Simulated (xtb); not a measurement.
# Two attempts at C2H5NSi (SMILES C=C=N[SiH3])

Aim: the energy of C2H5NSi at GFN2-xTB.

Program for the calculation: xtb 6.7.1.

3 further runs of the same task are left out: 1 that didn't finish, 2 set aside as unsound or not needed.

### 1 The molecule

C2H5NSi: 9 atoms, total charge 0, spin state singlet. As SMILES, `C=C=N[SiH3]`. Geometry: relaxed at GFN2-xTB.

Bond lengths: C1–C2 1.296 Å, C2–N3 1.205 Å, N3–Si4 1.722 Å, C1–H5 1.073 Å, C1–H6 1.073 Å, Si4–H7 1.461 Å, Si4–H8 1.463 Å, Si4–H9 1.463 Å. Some angles: C1–C2–N3 174.7°, C2–N3–Si4 145.1°, C2–C1–H5 121.0°, C2–C1–H6 121.1°, N3–Si4–H7 102.7°, N3–Si4–H8 109.6°, N3–Si4–H9 109.6°, H5–C1–H6 117.9°, H7–Si4–H8 112.0°, H7–Si4–H9 112.0°.

### 2 First attempt

The input, start.xyz:

```xyz
9

C      0.188750     2.016050    -0.947720
C      0.251160     0.792080    -0.527590
N      0.394660    -0.360150    -0.206100
Si    -0.190910    -1.629000     0.799640
H     -0.422180     2.282010    -1.789140
H      0.738330     2.797940    -0.459720
H      0.685910    -2.744990     0.452530
H     -1.588960    -1.909330     0.473130
H     -0.056760    -1.244600     2.204970
```

Launch:

```
$ xtb --iterations 3 -c 0 --sp --gfn 2 -P 1 -- start.xyz > run.log 2> xtb.err
```

The log of the run:

```text
* xtb version 6.7.1
   ID    Z sym.   atoms
    1    6 C      1, 2
    2    7 N      3
    3   14 Si     4
    4    1 H      5-9

           -------------------------------------------------
          |                Calculation Setup                |
           -------------------------------------------------

          program call               : xtb --iterations 3 -c 0 --sp --gfn 2 -P 1 -- start.xyz
          coordinate file            : start.xyz
          omp threads                :                     1

           -------------------------------------------------
          |                 G F N 2 - x T B                 |
           -------------------------------------------------

[... 2 lines left out ...]
        zeta-weighting                 0.500000
[... 34 lines left out ...]
          :  -> SCF convergence          0.1000000E-05 Eh   :
          :  -> wf. convergence          0.1000000E-03 e    :
[... 10 lines left out ...]
   *** convergence criteria cannot be satisfied within 3 iterations ***
[... 1 line left out ...]
         #    Occupation            Energy/Eh            Energy/eV
      -------------------------------------------------------------
         1        2.0000           -0.7195292             -19.5794
       ...           ...                  ...                  ...
         5        2.0000           -0.5161209             -14.0444
         6        2.0000           -0.4810178             -13.0892
         7        2.0000           -0.4634270             -12.6105
[... 8 lines of this table left out ...]
        16                         -0.1379232              -3.7531
       ...                                ...                  ...
        26                          1.1879763              32.3265
      -------------------------------------------------------------
                  HL-Gap            0.1273142 Eh            3.4644 eV
             Fermi-level           -0.3019873 Eh           -8.2175 eV

 SCC (total)                   0 d,  0 h,  0 min,  0.006 sec
 SCC setup                      ...        0 min,  0.000 sec (  2.433%)
 Dispersion                     ...        0 min,  0.000 sec (  1.240%)
 classical contributions        ...        0 min,  0.000 sec (  0.457%)
 integral evaluation            ...        0 min,  0.001 sec ( 22.196%)
 iterations                     ...        0 min,  0.002 sec ( 26.193%)
 molecular gradient             ...        0 min,  0.003 sec ( 43.059%)
 printout                       ...        0 min,  0.000 sec (  3.899%)

########################################################################
[ERROR] Program stopped due to fatal error
-3- Single point calculation terminated
-2- xtb_calculator_singlepoint: Electronic structure method terminated
-1- scf: Self consistent charge iterator did not converge
########################################################################
```

Standard error:

```text
ERROR STOP
Error termination. Backtrace:
abnormal termination of xtb
```

Run time: 0.13 s. Hardware: 1 thread of Intel Xeon at 2.50GHz (Skylake/Cascade Lake), shared host.

### 3 What went wrong

No converged result was reached.

The telling line is `1- scf: Self consistent charge iterator did not converge`. In place of `xtb --iterations 3 -c 0 --sp --gfn 2 -P 1 -- start.xyz > run.log 2> xtb.err` the sound input has `xtb input.xyz --sp --iterations 250 -u 0 | tee run.log`. 

### 4 Try two

The input, input.xyz:

```xyz
9

C      0.188750     2.016050    -0.947720
C      0.251160     0.792080    -0.527590
N      0.394660    -0.360150    -0.206100
Si    -0.190910    -1.629000     0.799640
H     -0.422180     2.282010    -1.789140
H      0.738330     2.797940    -0.459720
H      0.685910    -2.744990     0.452530
H     -1.588960    -1.909330     0.473130
H     -0.056760    -1.244600     2.204970
```

Launch:

```
$ xtb input.xyz --sp --iterations 250 -u 0 | tee run.log
```

The log of the run, cut to the lines that bear on the results:

```text
* xtb version 6.7.1
[...]
          :  # basis functions                  27          :
[...]
          :  # electrons                        22          :
[...]
          :  Hamiltonian                  GFN2-xTB          :
[...]
          :  net charge                          0          :
          :  unpaired electrons                  0          :
[...]
   *** convergence criteria satisfied after 12 iterations ***
[...]
         ::                     SUMMARY                     ::
         :::::::::::::::::::::::::::::::::::::::::::::::::::::
         :: total energy             -11.452569422826 Eh    ::
         :: gradient norm              0.000639170072 Eh/a0 ::
         :: HOMO-LUMO gap              3.021544620880 eV    ::
         ::.................................................::
         :: SCC energy               -11.663369597087 Eh    ::
         :: -> isotropic ES            0.019823773225 Eh    ::
         :: -> anisotropic ES          0.004685162856 Eh    ::
         :: -> anisotropic XC          0.013389843999 Eh    ::
         :: -> dispersion             -0.004590193206 Eh    ::
         :: repulsion energy           0.210800174260 Eh    ::
         :: add. restraining           0.000000000000 Eh    ::
         :: total charge               0.000000000000 e     ::
         :::::::::::::::::::::::::::::::::::::::::::::::::::::
[...]
        11        2.0000           -0.3544162              -9.6442 (HOMO)
        12                         -0.2433765              -6.6226 (LUMO)
[...]
molecular dipole:
                 x           y           z       tot (Debye)
 q only:       -0.137      -0.013       0.125
   full:       -0.235       0.146       0.150       0.799
molecular quadrupole (traceless):
[...]
          | TOTAL ENERGY              -11.452569422826 Eh   |
          | GRADIENT NORM               0.000639170072 Eh/α |
          | HOMO-LUMO GAP               3.021544620880 eV   |
           -------------------------------------------------
[...]
```

Standard error:

```text
normal termination of xtb
```

Run time: 0.099 s. Hardware: 1 thread of Intel Xeon at 2.50GHz (Skylake/Cascade Lake), shared host.

### 5 Results

Level: GFN2-xTB.

| quantity | value |
| --- | --- |
| total energy | -11.45257 Eh |
| dipole moment | 0.80 D |
| HOMO energy | -9.64 eV |
| LUMO energy | -6.62 eV |
| HOMO–LUMO gap | 3.02 eV |
| dispersion energy | -12.05 kJ/mol |
| mean polarisability (D4 model) | 60.3 bohr³ |

**Reading.** Mulliken charges run from -0.25 on N3 to +0.47 on Si4.
